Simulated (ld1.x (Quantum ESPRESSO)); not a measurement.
# Fe: generating and testing a PAW potential

Do these settings give a usable potential? It is generated, then checked for transferability, scattering, ghosts and hardness.

The numbers are computed with ld1.x (Quantum ESPRESSO) 7.5 (PBE, scalar-relativistic, spin-unpolarised reference atom).

### Step 1. The atom and the settings

Typed settings, in words:

```json
{
  "element": "iron (Fe, Z = 26)",
  "type": "PAW",
  "frozen core": "[Ne]",
  "valence charge": "16",
  "reference configuration": "3s2 3p6 3d6 4s2 4p0",
  "partial waves": "3s (bound): rcut 1.10, rcutus 1.25 bohr; 4s (bound): rcut 1.10, rcutus 1.25 bohr; 3p (bound): rcut 1.25, rcutus 1.30 bohr; 4p (bound, empty): rcut 1.25, rcutus 1.30 bohr; 3d (bound): rcut 1.10, rcutus 1.20 bohr; 3d channel at 1.15 Ry: rcut 1.10, rcutus 1.20 bohr",
  "local potential": "all-electron potential smoothed inside 1.15 bohr (lloc = -1)",
  "core correction": "Bessel-smoothed model core inside 0.90 bohr",
  "augmentation charge": "BESSEL, radius 0.80 bohr"
}
```

An earlier all-electron run gives the scale for the radii.

All-electron outer shells of the reference configuration (PBE, scalar-relativistic, ld1.x):

| shell | level (eV) | outermost node (bohr) | outermost maximum (bohr) |
| --- | --- | --- | --- |
| 2s | -819.73 | 0.08 | 0.22 |
| 2p | -698.45 | – | 0.18 |
| 3s | -94.02 | 0.33 | 0.70 |
| 3p | -60.04 | 0.30 | 0.72 |
| 3d | -7.50 | – | 0.71 |
| 4s | -5.29 | 1.00 | 2.41 |
| 4p | -1.33 | 1.10 | 3.33 |

### Step 2. Generating the potential

Fe.in reads:

```
 &input
   title='Fe', zed=26., rel=1, dft='PBE', iswitch=3,
   config='[Ar] 3d6 4s2 4p0',
   nld=3, rlderiv=1.40, eminld=-9.0, emaxld=5.0, deld=0.04
 /
 &inputp
   pseudotype=3, lpaw=.true., tm=.true., lloc=-1, rcloc=1.15,
   nlcc=.true., new_core_ps=.true., rcore=0.90,
   which_augfun='BESSEL', rmatch_augfun=0.80,
   file_pseudopw='Fe.UPF', file_wfcaegen='ae.wfc', file_wfcncgen='nc.wfc', file_beta='beta', file_chi='chi', file_wfcusgen='us.wfc'
 /
6
3S  1  0   2.00   0.00  1.10  1.25  0.0
4S  2  0   2.00   0.00  1.10  1.25  0.0
3P  2  1   6.00   0.00  1.25  1.30  0.0
4P  3  1   0.00   0.00  1.25  1.30  0.0
3D  3  2   6.00   0.00  1.10  1.20  0.0
3D  3  2   0.00   1.15  1.10  1.20  0.0
 &test
   configts(1)='3s2 3p6 3d6 4s2 4p0'
 /
```

On the command line:

```bash
$ ld1.x < Fe.in > Fe.out
```

The output, Fe.out (without the banner and most projector matrices):

```text
     Program LD1 v.7.5
     --------------------------- All-electron run ----------------------------

     Fe
     scalar relativistic calculation

     atomic number is 26.00
     dft =PBE   lsd =0 sic =0 latt =0  beta=0.20 tr2=1.0E-14
     Exchange-correlation= PBE
                           (   1   4   3   4   0   0   0)
     mesh =1191 r(mesh) = 101.18024 a.u. xmin = -7.00 dx = 0.01250
     1 Ry =  13.60569312 eV, c = 137.03599908

     n l     nl                  e(Ry)          e(Ha)          e(eV)
     1 0     1S 1( 2.00)      -514.4115      -257.2057     -6998.9247
     2 0     2S 1( 2.00)       -60.2488       -30.1244      -819.7264
     2 1     2P 1( 6.00)       -51.3354       -25.6677      -698.4539
     3 0     3S 1( 2.00)        -6.9102        -3.4551       -94.0175
     3 1     3P 1( 6.00)        -4.4131        -2.2065       -60.0427
     3 2     3D 1( 6.00)        -0.5516        -0.2758        -7.5048
     4 0     4S 1( 2.00)        -0.3889        -0.1945        -5.2918
     4 1     4P 1( 0.00)        -0.0974        -0.0487        -1.3253

     final scf error:  5.6E-15 reached in  30 iterations

     Etot =   -2544.902313 Ry,   -1272.451157 Ha,  -34625.159902 eV

     Ekin =    2575.339029 Ry,    1287.669514 Ha,   35039.272513 eV
     Encl =   -6085.383349 Ry,   -3042.691675 Ha,  -82795.858387 eV
     Eh   =    1076.231767 Ry,     538.115884 Ha,   14642.879154 eV
     Exc  =    -111.089760 Ry,     -55.544880 Ha,   -1511.453182 eV

     normalization and overlap integrals

     s(1S/1S) =  1.000000  <r> =   0.0585  <r2> =    0.0046  r(max) =   0.0385
     s(2S/2S) =  1.000000  <r> =   0.2669  <r2> =    0.0841  r(max) =   0.2213
     s(2P/2P) =  1.000000  <r> =   0.2355  <r2> =    0.0682  r(max) =   0.1790
     s(3S/3S) =  1.000000  <r> =   0.8106  <r2> =    0.7587  r(max) =   0.6990
     s(3P/3P) =  1.000000  <r> =   0.8577  <r2> =    0.8683  r(max) =   0.7167
     s(3D/3D) =  1.000000  <r> =   1.1409  <r2> =    1.7649  r(max) =   0.7078
     s(4S/4S) =  1.000000  <r> =   2.9886  <r2> =   10.4166  r(max) =   2.4095
     s(4P/4P) =  1.000000  <r> =   4.4716  <r2> =   24.1571  r(max) =   3.3348

     ------------------------ End of All-electron run ------------------------

     --------------------- Generating PAW atomic setup --------------------

      Generating local potential from pseudized AE potential:
      Matching radius rcloc =   1.1500

      Local pseudo, rcloc= 1.152 Estimated cut-off energy=    18.70 Ry

      Computing core charge for nlcc:

       r > 0.91 : true rho core
      Core charge pseudized with two Bessel functions
      Integrated core pseudo-charge :   0.16
      Wfc-us  3S rcutus= 1.242  Estimated cut-off energy=    34.42 Ry
      Wfc-us  4S rcutus= 1.242  Estimated cut-off energy=    68.60 Ry
      Wfc-us  3P rcutus= 1.306  Estimated cut-off energy=    48.79 Ry
      Wfc-us  4P rcutus= 1.306  Estimated cut-off energy=    88.53 Ry
      Wfc-us  3D rcutus= 1.212  Estimated cut-off energy=    78.02 Ry
      Wfc-us  3D rcutus= 1.212  Estimated cut-off energy=    90.92 Ry

     Required augmentation: BESSEL   radius:    0.800000
     Suggested rho cutoff for augmentation: 154.35 Ry

     Estimated PAW energy = -328.605784 Ryd

     The PAW screened D coefficients
     8.54349     3.11931     0.00000     0.00000     0.00000     0.00000
     3.11931     0.98319     0.00000     0.00000     0.00000     0.00000
     0.00000     0.00000    -1.21526     0.10267     0.00000     0.00000
     0.00000     0.00000     0.10267    -0.01755     0.00000     0.00000
     0.00000     0.00000     0.00000     0.00000    -1.70558    -1.05854
     0.00000     0.00000     0.00000     0.00000    -1.05854    -0.63095

     The PAW descreened D coefficients (US)
     0.27916    -0.52602     0.00000     0.00000     0.00000     0.00000
    -0.52602    -0.45532     0.00000     0.00000     0.00000     0.00000
     0.00000     0.00000     3.00101    -0.39675     0.00000     0.00000
     0.00000     0.00000    -0.39675    -0.36990     0.00000     0.00000
     0.00000     0.00000     0.00000     0.00000     3.77734     2.94459
     0.00000     0.00000     0.00000     0.00000     2.94459     2.28605

     ------------------- End of pseudopotential generation -------------------

     [... the all-electron block is printed once more ...]


     Computing logarithmic derivative in   1.39888
     Computing logarithmic derivative in   1.39888
     Computing the partial wave expansion
     R is outside the sphere for l=    0 j= 0.00
     R is outside the sphere for l=    0 j= 0.00
     R is outside the sphere for l=    1 j= 0.00
     R is outside the sphere for l=    1 j= 0.00
     R is outside the sphere for l=    2 j= 0.00
     R is outside the sphere for l=    2 j= 0.00

     ---------------------- Testing the pseudopotential ----------------------

     Fe
     scalar relativistic calculation

     atomic number is 26.00   valence charge is 16.00
     dft = SLA  PW   PBX  PBC   lsd =0 sic =0 latt =0  beta=0.20 tr2=1.0E-14
     mesh =1191 r(mesh) = 101.18024 xmin = -7.00 dx = 0.01250

     n l     nl             e AE (Ry)        e PS (Ry)    De AE-PS (Ry)
     1 0     3S   1( 2.00)       -6.91016       -6.91012       -0.00004
     2 1     3P   1( 6.00)       -4.41305       -4.41302       -0.00004
     3 2     3D   1( 6.00)       -0.55159       -0.55156       -0.00002
     2 0     4S   1( 2.00)       -0.38894       -0.38893       -0.00001
     3 1     4P   1( 0.00)       -0.09741       -0.09741       -0.00000

     eps = 8.1E-15  iter =  7

     Etot =   -2544.902313 Ry,   -1272.451157 Ha,  -34625.159902 eV
     Etotps =  -328.605793 Ry,    -164.302897 Ha,   -4470.909581 eV

     Ekin =     280.101978 Ry,     140.050989 Ha,    3810.981557 eV
     Encl =    -708.448963 Ry,    -354.224481 Ha,   -9638.939179 eV
     Ehrt =     210.831098 Ry,     105.415549 Ha,    2868.503225 eV
     Ecxc =    -111.089907 Ry,     -55.544954 Ha,   -1511.455184 eV
     (Ecc =      -0.158621 Ry,      -0.079310 Ha,      -2.158143 eV)

     ---------------------- End of pseudopotential test ----------------------
```

Wall time 1.5 s (1 thread of Neoverse-V2, shared host). This counts the later configuration tests of the new file too.

Partial waves on a coarse radial grid (AE all-electron, PS pseudo):

```tsv
r (bohr)	4s AE	4s PS
0.065	-0.0304	-0.1060
0.130	0.1263	-0.2056
0.195	0.1610	-0.2928
0.260	0.0956	-0.3630
0.325	-0.0106	-0.4128
0.390	-0.1155	-0.4404
0.455	-0.1977	-0.4461
0.520	-0.2494	-0.4312
0.585	-0.2709	-0.3987
0.650	-0.2660	-0.3519
0.715	-0.2402	-0.2948
0.780	-0.1990	-0.2312
0.845	-0.1473	-0.1643
0.910	-0.0891	-0.0966
0.975	-0.0275	-0.0300
1.040	0.0349	0.0346
1.105	0.0965	0.0966
1.170	0.1559	0.1560
1.235	0.2123	0.2123
1.300	0.2651	0.2651
1.365	0.3141	0.3141
1.430	0.3590	0.3590
1.495	0.3998	0.3998
1.560	0.4365	0.4365
1.625	0.4694	0.4694
1.690	0.4985	0.4985
```

(Continued in part 2 of 2.)
